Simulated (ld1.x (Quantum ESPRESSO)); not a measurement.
**Pseudopotential generation for europium: PAW, LDA (PW92)**

Aim: build the potential from the settings below, then test how well it stands in for the atom: other configurations, scattering, ghost states and the plane-wave cutoff that it needs.

Method: ld1.x (Quantum ESPRESSO) 7.5, LDA (PW92), scalar-relativistic.

## 1. Starting point

Typed settings, in words:

- element: europium (Eu, Z = 63)
- type: PAW
- frozen core: [Kr] 4d10
- valence charge: 17
- reference configuration: 4f7 5s2 5p6 5d0 6s1.5 6p0 (charge +0.5)
- partial waves: 5s (bound): rcut 2.00, rcutus 2.60 bohr; 6s (bound): rcut 2.00, rcutus 2.60 bohr; 5p (bound): rcut 2.30, rcutus 3.05 bohr; 6p (bound, empty): rcut 2.30, rcutus 3.05 bohr; 5d (bound, empty): rcut 2.15, rcutus 2.60 bohr; 5d channel at 0.15 Ry: rcut 2.15, rcutus 2.60 bohr; 4f (bound): rcut 0.55, rcutus 0.75 bohr; 4f channel at 3.15 Ry: rcut 0.55, rcutus 0.75 bohr
- local potential: all-electron potential smoothed inside 1.45 bohr (lloc = -2)
- core correction: Bessel-smoothed model core inside 0.75 bohr
- augmentation charge: BESSEL, radius 0.60 bohr

An earlier all-electron run gives the scale for the radii.

All-electron outer shells of the reference configuration (LDA (PW92), scalar-relativistic, ld1.x):

```csv
shell,level (eV),outermost node (bohr),outermost maximum (bohr)
4p,-260.73,0.30,0.55
4d,-137.68,0.27,0.57
5s,-47.81,0.67,1.23
5p,-26.88,0.72,1.41
6s,-6.20,1.66,3.43
4f,-5.90,–,0.59
5d,-4.41,0.82,2.13
6p,-3.27,2.00,4.51
```

## 2. The generation run

Input file Eu.in:

```
 &input
   title='Eu', zed=63., rel=1, dft='PW', iswitch=3,
   config='[Xe] 4f7 5d0 6s1.5 6p0',
   nld=4, rlderiv=3.30, eminld=-6.0, emaxld=5.0, deld=0.02
 /
 &inputp
   pseudotype=3, lpaw=.true., tm=.true., lloc=-2, rcloc=1.45,
   nlcc=.true., new_core_ps=.true., rcore=0.75,
   which_augfun='BESSEL', rmatch_augfun=0.60,
   file_pseudopw='Eu.UPF', file_wfcaegen='ae.wfc', file_wfcncgen='nc.wfc', file_beta='beta', file_chi='chi', file_wfcusgen='us.wfc'
 /
8
5S  1  0   2.00   0.00  2.00  2.60  0.0
6S  2  0   1.50   0.00  2.00  2.60  0.0
5P  2  1   6.00   0.00  2.30  3.05  0.0
6P  3  1   0.00   0.00  2.30  3.05  0.0
5D  3  2   0.00   0.00  2.15  2.60  0.0
5D  3  2   0.00   0.15  2.15  2.60  0.0
4F  4  3   7.00   0.00  0.55  0.75  0.0
4F  4  3   0.00   3.15  0.55  0.75  0.0
 &test
   configts(1)='4f7 5s2 5p6 5d0 6s1.5 6p0'
 /
```

On the command line:

```
$ ld1.x < Eu.in > Eu.out
```

Output in Eu.out (without the banner and most projector matrices):

```text
     Program LD1 v.7.5
     --------------------------- All-electron run ----------------------------

     Eu
     scalar relativistic calculation

     atomic number is 63.00
     dft =PW   lsd =0 sic =0 latt =0  beta=0.20 tr2=1.0E-14
     Exchange-correlation= PW
                           (   1   4   0   0   0   0   0)
     mesh =1261 r(mesh) = 100.16965 a.u. xmin = -7.00 dx = 0.01250
     1 Ry =  13.60569312 eV, c = 137.03599908

     n l     nl                  e(Ry)          e(Ha)          e(eV)
     1 0     1S 1( 2.00)     -3552.0504     -1776.0252    -48328.1075
     2 0     2S 1( 2.00)      -583.5539      -291.7769     -7939.6552
     2 1     2P 1( 6.00)      -520.1740      -260.0870     -7077.3274
     3 0     3S 1( 2.00)      -128.5435       -64.2717     -1748.9228
     3 1     3P 1( 6.00)      -108.8197       -54.4098     -1480.5668
     4 0     4S 1( 2.00)       -25.6556       -12.8278      -349.0622
     4 1     4P 1( 6.00)       -19.1636        -9.5818      -260.7343
     3 2     3D 1(10.00)       -82.3928       -41.1964     -1121.0117
     5 0     5S 1( 2.00)        -3.5141        -1.7571       -47.8118
     5 1     5P 1( 6.00)        -1.9760        -0.9880       -26.8845
     4 2     4D 1(10.00)       -10.1190        -5.0595      -137.6764
     4 3     4F 1( 7.00)        -0.4340        -0.2170        -5.9044
     5 2     5D 1( 0.00)        -0.3244        -0.1622        -4.4135
     6 0     6S 1( 1.50)        -0.4555        -0.2278        -6.1978
     6 1     6P 1( 0.00)        -0.2407        -0.1204        -3.2751

     final scf error:  4.7E-15 reached in  34 iterations

     Etot =  -21673.178696 Ry,  -10836.589348 Ha, -294878.618338 eV

     Ekin =   23215.365396 Ry,   11607.682698 Ha,  315861.137318 eV
     Encl =  -52829.723979 Ry,  -26414.861989 Ha, -718785.012229 eV
     Eh   =    8410.228579 Ry,    4205.114290 Ha,  114426.989142 eV
     Exc  =    -469.048692 Ry,    -234.524346 Ha,   -6381.732569 eV

     normalization and overlap integrals

     s(1S/1S) =  1.000000  <r> =   0.0223  <r2> =    0.0007  r(max) =   0.0142
     s(2S/2S) =  1.000000  <r> =   0.0952  <r2> =    0.0107  r(max) =   0.0806
     s(2P/2P) =  1.000000  <r> =   0.0839  <r2> =    0.0086  r(max) =   0.0652
     s(3S/3S) =  1.000000  <r> =   0.2498  <r2> =    0.0713  r(max) =   0.2304
     s(3P/3P) =  1.000000  <r> =   0.2482  <r2> =    0.0714  r(max) =   0.2247
     s(4S/4S) =  1.000000  <r> =   0.5663  <r2> =    0.3621  r(max) =   0.5256
     s(4P/4P) =  1.000000  <r> =   0.5998  <r2> =    0.4093  r(max) =   0.5526
     s(3D/3D) =  1.000000  <r> =   0.2260  <r2> =    0.0601  r(max) =   0.1839
     s(5S/5S) =  1.000000  <r> =   1.3795  <r2> =    2.1441  r(max) =   1.2298
     s(5P/5P) =  1.000000  <r> =   1.6301  <r2> =    3.0277  r(max) =   1.4111
     s(4D/4D) =  1.000000  <r> =   0.6545  <r2> =    0.4975  r(max) =   0.5737
     s(4F/4F) =  1.000000  <r> =   0.9717  <r2> =    1.3167  r(max) =   0.5882
     s(5D/5D) =  1.000000  <r> =   3.0036  <r2> =   11.0071  r(max) =   2.1316
     s(6S/6S) =  1.000000  <r> =   3.9904  <r2> =   17.9733  r(max) =   3.4276
     s(6P/6P) =  1.000000  <r> =   5.2613  <r2> =   31.3176  r(max) =   4.5126

     ------------------------ End of All-electron run ------------------------

     --------------------- Generating PAW atomic setup --------------------

      Generating local potential from pseudized AE potential:
      Matching radius rcloc =   1.4500
      Enforcing V''(0)=0 (lloc=-2)

      Local pseudo, rcloc= 1.465 Estimated cut-off energy=    14.79 Ry

      Computing core charge for nlcc:

       r > 0.76 : true rho core
      Core charge pseudized with two Bessel functions
      Integrated core pseudo-charge :  27.07
      Wfc-us  5S rcutus= 2.604  Estimated cut-off energy=     8.46 Ry
      Wfc-us  6S rcutus= 2.604  Estimated cut-off energy=    17.28 Ry
      Wfc-us  5P rcutus= 3.025  Estimated cut-off energy=     9.57 Ry
      Wfc-us  6P rcutus= 3.025  Estimated cut-off energy=    18.03 Ry
      Wfc-us  5D rcutus= 2.604  Estimated cut-off energy=    16.63 Ry
      Wfc-us  5D rcutus= 2.604  Estimated cut-off energy=    18.15 Ry
      Wfc-us  4F rcutus= 0.746  Estimated cut-off energy=   276.89 Ry
      Wfc-us  4F rcutus= 0.746  Estimated cut-off energy=   289.91 Ry

     Required augmentation: BESSEL   radius:    0.600000
     Suggested rho cutoff for augmentation: 425.01 Ry

     Estimated PAW energy = -627.034733 Ryd

     The PAW screened D coefficients
     3.43674     4.29707     0.00000     0.00000     0.00000     0.00000
     0.00000     0.00000
     4.29707     3.38781     0.00000     0.00000     0.00000     0.00000
     0.00000     0.00000
     0.00000     0.00000    -0.49801     1.23651     0.00000     0.00000
     0.00000     0.00000
     0.00000     0.00000     1.23651     1.29934     0.00000     0.00000
     0.00000     0.00000
     0.00000     0.00000     0.00000     0.00000     0.15250     0.13081
     0.00000     0.00000
     0.00000     0.00000     0.00000     0.00000     0.13081     0.11503
     0.00000     0.00000
     0.00000     0.00000     0.00000     0.00000     0.00000     0.00000
   -15.34242   -10.96020
     0.00000     0.00000     0.00000     0.00000     0.00000     0.00000
   -10.96020    -8.07169

     The PAW descreened D coefficients (US)
     3.45806    -4.48682     0.00000     0.00000     0.00000     0.00000
     0.00000     0.00000
    -4.48682    -4.99134     0.00000     0.00000     0.00000     0.00000
     0.00000     0.00000
     0.00000     0.00000    11.09476    -4.68087     0.00000     0.00000
     0.00000     0.00000
     0.00000     0.00000    -4.68087    -7.69487     0.00000     0.00000
     0.00000     0.00000
     0.00000     0.00000     0.00000     0.00000     0.60879     0.61638
     0.00000     0.00000
     0.00000     0.00000     0.00000     0.00000     0.61638     0.60162
     0.00000     0.00000
     0.00000     0.00000     0.00000     0.00000     0.00000     0.00000
   -11.26915    -8.04550
     0.00000     0.00000     0.00000     0.00000     0.00000     0.00000
    -8.04550    -5.52660

     ------------------- End of pseudopotential generation -------------------

     [... the all-electron block is printed once more ...]


     Computing logarithmic derivative in   3.28096
     Computing logarithmic derivative in   3.28096
     Computing the partial wave expansion
     R is outside the sphere for l=    0 j= 0.00
     R is outside the sphere for l=    0 j= 0.00
     R is outside the sphere for l=    1 j= 0.00
     R is outside the sphere for l=    1 j= 0.00
     R is outside the sphere for l=    2 j= 0.00
     R is outside the sphere for l=    2 j= 0.00
     R is outside the sphere for l=    3 j= 0.00
     R is outside the sphere for l=    3 j= 0.00

     ---------------------- Testing the pseudopotential ----------------------

     Eu
     scalar relativistic calculation

     atomic number is 63.00   valence charge is 17.00
     dft = SLA  PW   NOGX NOGC   lsd =0 sic =0 latt =0  beta=0.20 tr2=1.0E-14
     mesh =1261 r(mesh) = 100.16965 xmin = -7.00 dx = 0.01250

     n l     nl             e AE (Ry)        e PS (Ry)    De AE-PS (Ry)
     4 3     4F   1( 7.00)       -0.43396       -0.43399        0.00002
     1 0     5S   1( 2.00)       -3.51410       -3.51412        0.00002
     2 1     5P   1( 6.00)       -1.97597       -1.97599        0.00002
     3 2     5D   1( 0.00)       -0.32439       -0.32440        0.00001
     2 0     6S   1( 1.50)       -0.45553       -0.45554        0.00001
     3 1     6P   1( 0.00)       -0.24072       -0.24072        0.00000

     eps = 8.9E-15  iter = 21

     Etot =  -21673.178696 Ry,  -10836.589348 Ha, -294878.618338 eV
     Etotps =  -627.034720 Ry,    -313.517360 Ha,   -8531.241977 eV

     Ekin =     371.426816 Ry,     185.713408 Ha,    5053.519278 eV
     Encl =    -703.267748 Ry,    -351.633874 Ha,   -9568.445156 eV
     Ehrt =     173.854847 Ry,      86.927423 Ha,    2365.415694 eV
     Ecxc =    -469.048635 Ry,    -234.524318 Ha,   -6381.731793 eV
     (Ecc =     -98.339881 Ry,     -49.169941 Ha,   -1337.982243 eV)

     ---------------------- End of pseudopotential test ----------------------
```

Wall time 2.4 s (1 thread of Neoverse-V1, shared host). (Generation and the later configuration tests together.)

All-electron and pseudo partial waves u(r) = r·R(r), from the program's wave files:

| r (bohr) | 6p AE | 6p PS | 4f AE | 4f PS |
| --- | --- | --- | --- | --- |
| 0.152 | 0.0743 | 0.0268 | 0.1937 | 0.0312 |
| 0.305 | -0.0255 | 0.1034 | 0.6763 | 0.3316 |
| 0.458 | -0.1244 | 0.2170 | 0.9642 | 0.8282 |
| 0.610 | -0.0690 | 0.3480 | 1.0248 | 1.0251 |
| 0.762 | 0.0418 | 0.4760 | 0.9689 | 0.9689 |
| 0.915 | 0.1386 | 0.5813 | 0.8697 | 0.8697 |
| 1.068 | 0.1968 | 0.6469 | 0.7624 | 0.7624 |
| 1.220 | 0.2162 | 0.6632 | 0.6620 | 0.6620 |
| 1.372 | 0.2047 | 0.6294 | 0.5727 | 0.5727 |
| 1.525 | 0.1712 | 0.5506 | 0.4948 | 0.4948 |
| 1.678 | 0.1233 | 0.4385 | 0.4281 | 0.4281 |
| 1.830 | 0.0678 | 0.3090 | 0.3717 | 0.3717 |
| 1.982 | 0.0087 | 0.1762 | 0.3237 | 0.3237 |
| 2.135 | -0.0512 | 0.0517 | 0.2826 | 0.2826 |
| 2.288 | -0.1094 | -0.0552 | 0.2475 | 0.2475 |
| 2.440 | -0.1642 | -0.1411 | 0.2176 | 0.2176 |
| 2.592 | -0.2151 | -0.2080 | 0.1920 | 0.1920 |
| 2.745 | -0.2618 | -0.2607 | 0.1697 | 0.1697 |
| 2.898 | -0.3039 | -0.3039 | 0.1505 | 0.1505 |
| 3.050 | -0.3410 | -0.3410 | 0.1339 | 0.1339 |
| 3.202 | -0.3736 | -0.3736 | 0.1194 | 0.1194 |
| 3.355 | -0.4019 | -0.4019 | 0.1066 | 0.1066 |
| 3.508 | -0.4258 | -0.4258 | 0.0954 | 0.0954 |
| 3.660 | -0.4456 | -0.4456 | 0.0856 | 0.0856 |
| 3.812 | -0.4615 | -0.4615 | 0.0770 | 0.0770 |
| 3.965 | -0.4739 | -0.4739 | 0.0692 | 0.0692 |

## 3. Testing the new file in other configurations

Input file Eu.test.in:

```
 &input
   title='Eu', zed=63., rel=1, dft='PW', iswitch=2,
   config='[Xe] 4f7 5d0 6s1.5 6p0'
 /
 &test
   file_pseudo='Eu.UPF', nconf=10,
   configts(1)='4f7 5s2 5p6 5d0 6s1.5 6p0',
   configts(2)='4f7 5s2 5p6 5d0 6s2 6p0',
   configts(3)='4f7 5s2 5p6 5d0 6s1 6p0',
   configts(4)='4f7 5s2 5p6 5d0 6s0 6p0',
   configts(5)='4f7 5s2 5p6 5d0 6s0 6p1',
   configts(6)='4f5 5s2 5p6 5d0 6s0 6p0',
   configts(7)='4f6 5s2 5p6 5d1 6s1 6p0',
   configts(8)='4f7 5s2 5p6 5d1 6s0 6p0',
   configts(9)='4f7 5s2 5p6 5d0 6s1.5 6p0', lsdts(9)=1,
   configts(10)='4f7 5s2 5p6 5d0 6s2 6p0', lsdts(10)=1
 /
```

On the command line:

```
$ ld1.x < Eu.test.in > Eu.test.out
```

Eu.test.out, the pseudopotential blocks:

```text
     ---------------------- Testing the pseudopotential ----------------------

     Eu
     scalar relativistic calculation

     atomic number is 63.00   valence charge is 17.00
     dft =SLA  PW   NOGX NOGC   lsd =0 sic =0 latt =0  beta=0.20 tr2=1.0E-14
     mesh =1261 r(mesh) = 100.16965 xmin = -7.00 dx = 0.01250

     n l     nl             e AE (Ry)        e PS (Ry)    De AE-PS (Ry)
     4 3     4F   1( 7.00)       -0.43396       -0.43399        0.00002
     1 0     5S   1( 2.00)       -3.51410       -3.51412        0.00002
     2 1     5P   1( 6.00)       -1.97597       -1.97599        0.00002
     3 2     5D   1( 0.00)       -0.32439       -0.32440        0.00001
     2 0     6S   1( 1.50)       -0.45553       -0.45554        0.00001
     3 1     6P   1( 0.00)       -0.24072       -0.24072        0.00000

     eps = 3.2E-15  iter = 24

     Etot =  -21673.178696 Ry,  -10836.589348 Ha, -294878.618338 eV
     Etotps =  -627.034722 Ry,    -313.517361 Ha,   -8531.242008 eV

     Ekin =     371.426815 Ry,     185.713408 Ha,    5053.519264 eV
     Encl =    -703.267749 Ry,    -351.633874 Ha,   -9568.445175 eV
     Ehrt =     173.854847 Ry,      86.927423 Ha,    2365.415696 eV
     Ecxc =    -469.048635 Ry,    -234.524318 Ha,   -6381.731793 eV
     (Ecc =     -98.339881 Ry,     -49.169941 Ha,   -1337.982243 eV)

     ---------------------- End of pseudopotential test ----------------------

     ---------------------- Testing the pseudopotential ----------------------

     Eu
     scalar relativistic calculation

     atomic number is 63.00   valence charge is 17.00
     dft =SLA  PW   NOGX NOGC   lsd =0 sic =0 latt =0  beta=0.20 tr2=1.0E-14
     mesh =1261 r(mesh) = 100.16965 xmin = -7.00 dx = 0.01250

     n l     nl             e AE (Ry)        e PS (Ry)    De AE-PS (Ry)
     4 3     4F   1( 7.00)       -0.21445       -0.22143        0.00698  !
     1 0     5S   1( 2.00)       -3.29236       -3.29649        0.00413
     2 1     5P   1( 6.00)       -1.75480       -1.75951        0.00471
     3 2     5D   1( 0.00)       -0.12587       -0.12679        0.00093
     2 0     6S   1( 2.00)       -0.27670       -0.27647       -0.00022
     3 1     6P   1( 0.00)       -0.09140       -0.09085       -0.00055

     eps = 6.5E-15  iter = 37

     Etot =  -21673.361122 Ry,  -10836.680561 Ha, -294881.100369 eV
     Etotps =  -627.217160 Ry,    -313.608580 Ha,   -8533.724195 eV
     dEtot_ae =      -0.182426 Ry
     dEtot_ps =      -0.182437 Ry,   Delta E=       0.000011 Ry

     Ekin =     370.969260 Ry,     185.484630 Ha,    5047.293905 eV
     Encl =    -706.451246 Ry,    -353.225623 Ha,   -9611.758854 eV
     Ehrt =     177.433472 Ry,      88.716736 Ha,    2414.105364 eV
     Ecxc =    -469.168645 Ry,    -234.584323 Ha,   -6383.364610 eV
     (Ecc =     -98.339881 Ry,     -49.169941 Ha,   -1337.982243 eV)

     ---------------------- End of pseudopotential test ----------------------

     ---------------------- Testing the pseudopotential ----------------------

     Eu
     scalar relativistic calculation

     atomic number is 63.00   valence charge is 17.00
     dft =SLA  PW   NOGX NOGC   lsd =0 sic =0 latt =0  beta=0.20 tr2=1.0E-14
     mesh =1261 r(mesh) = 100.16965 xmin = -7.00 dx = 0.01250

     n l     nl             e AE (Ry)        e PS (Ry)    De AE-PS (Ry)
     4 3     4F   1( 7.00)       -0.67492       -0.66462       -0.01030  !
     1 0     5S   1( 2.00)       -3.75757       -3.75149       -0.00609  !
     2 1     5P   1( 6.00)       -2.21828       -2.21160       -0.00668  !
     3 2     5D   1( 0.00)       -0.54173       -0.54015       -0.00158
     2 0     6S   1( 1.00)       -0.64583       -0.64630        0.00047
     3 1     6P   1( 0.00)       -0.40275       -0.40451        0.00176

     eps = 6.1E-15  iter = 28

     Etot =  -21672.903842 Ry,  -10836.451921 Ha, -294874.878758 eV
     Etotps =  -626.759632 Ry,    -313.379816 Ha,   -8527.499215 eV
     dEtot_ae =       0.274854 Ry
     dEtot_ps =       0.275090 Ry,   Delta E=      -0.000236 Ry

     Ekin =     372.088289 Ry,     186.044144 Ha,    5062.519072 eV
     Encl =    -699.985275 Ry,    -349.992638 Ha,   -9523.784848 eV
     Ehrt =     170.067620 Ry,      85.033810 Ha,    2313.887842 eV
     Ecxc =    -468.930265 Ry,    -234.465133 Ha,   -6380.121282 eV
     (Ecc =     -98.339881 Ry,     -49.169941 Ha,   -1337.982243 eV)

     ---------------------- End of pseudopotential test ----------------------
```

7 tests gave no usable energy difference (4f7 5s2 5p6 5d0 6s0 6p0; 4f7 5s2 5p6 5d0 6s0 6p1; 4f5 5s2 5p6 5d0 6s0 6p0; 4f6 5s2 5p6 5d1 6s1 6p0; others); the test run stopped with "negative rho".

The tests as a table, with energies relative to 4f7 5s2 5p6 5d0 6s1.5 6p0.

```csv
valence configuration,charge,ΔE all-electron (eV),error AE − PS (meV)
4f7 5s2 5p6 5d0 6s2 6p0,0,-2.482,+0.1
4f7 5s2 5p6 5d0 6s1 6p0,+1,3.740,-3.2
```

## 4. Logarithmic derivatives

Taken from the files of the generation run. The phase is arctan(r·u′/u) with u = r·R, unwrapped, with energies in Ry. A pole is an energy at which the radial function vanishes at the test radius. The pseudo phase is shifted by a multiple of π to meet the all-electron one at the reference energy. Levels narrower than the energy grid can be missing from the poles. Left out: p, where the overlap operator is not positive , so their phases aren't trusted. The last column is the largest difference on the grid between −1 and +1 Ry.

| channel | radius (bohr) | reference (Ry) | poles AE | poles PS | window around the reference with phases within 0.05 rad (Ry) | largest difference near zero (rad) |
| --- | --- | --- | --- | --- | --- | --- |
| s | 3.28 | -0.46 | -3.49, 1.41 | -3.49, 1.43, 4.21 | below 3.3 | 0.002 |
| d | 3.28 | -0.32 | 0.22, 4.45 | 0.22, 4.11 | below 1.9 | 0.000 |
| f | 3.28 | -0.43 | -0.41, 2.58 | -0.41, 2.58 | the whole range | 0.000 |

Phases (rad) along the scan:

```
E (Ry)    s AE     s PS    f AE    f PS
 -6.00   1.434    1.434   1.450   1.450
 -5.48   1.426    1.426   1.444   1.444
 -4.96   1.416    1.416   1.438   1.438
 -4.44   1.402    1.403   1.431   1.431
 -3.92   1.378    1.379   1.423   1.423
 -3.40  -1.706   -1.706   1.413   1.413
 -2.88  -1.773   -1.772   1.401   1.401
 -2.36  -1.811   -1.810   1.385   1.385
 -1.84  -1.866   -1.865   1.364   1.364
 -1.32  -1.969   -1.969   1.333   1.333
 -0.80  -2.251   -2.251   1.276   1.276
 -0.28  -3.469   -3.469  -1.830  -1.830
  0.24  -4.381   -4.380  -2.018  -2.018
  0.76  -4.599   -4.597  -2.485  -2.485
  1.28  -4.695   -4.692  -3.977  -3.976
  1.80  -4.759   -4.754  -4.504  -4.503
  2.32  -4.817   -4.808  -4.663  -4.663
  2.84  -4.888   -4.868  -4.755  -4.755
  3.36  -5.010   -4.957  -4.841  -4.841
  3.88  -5.366   -5.146  -4.976  -4.976
  4.40  -6.831   -8.967  -5.447  -5.445
  4.92  -7.504  -10.312  -7.209  -7.208
```

## 5. Plane-wave convergence, by spherical Bessel functions

A separate test, outside the generator: the pseudo-atom's Hamiltonian at the reference potential is diagonalised in spherical Bessel functions j_l(qr) that vanish at 20 bohr, with q² up to the cutoff.

No cutoffs are read. The overlap operator is not positive in p (lowest eigenvalue -0.353), so the test is not defined there. The ghost test is not conclusive.

## 6. Summary of results

| quantity | value |
| --- | --- |
| cutoffs | not determined |
| bound ghosts | not determined |
| largest test error (AE − PS) | -3.2 meV, for 4f7 5s2 5p6 5d0 6s1 6p0 (7 tests unsolved) |
| largest phase difference near zero energy, channels read | 0.002 rad |
| lowest eigenvalue of the overlap (Bessel basis) | -0.353 (p) |

The overlap operator is not positive definite in p, so a plane-wave run would break down once the basis is large enough. The worst unpolarised test, 4f7 5s2 5p6 5d0 6s1 6p0, is off by 3.2 meV on 3.7 eV; by total energies transferability rates as very good where solved. The test run broke off, so later configurations gave nothing; the verdict rests on few tests. No cutoffs are read. Ghosts could not be judged. Near zero energy the phases of the channels with partial waves that could be evaluated agree within 0.002 rad. All of this concerns the isolated atom, not yet a solid.
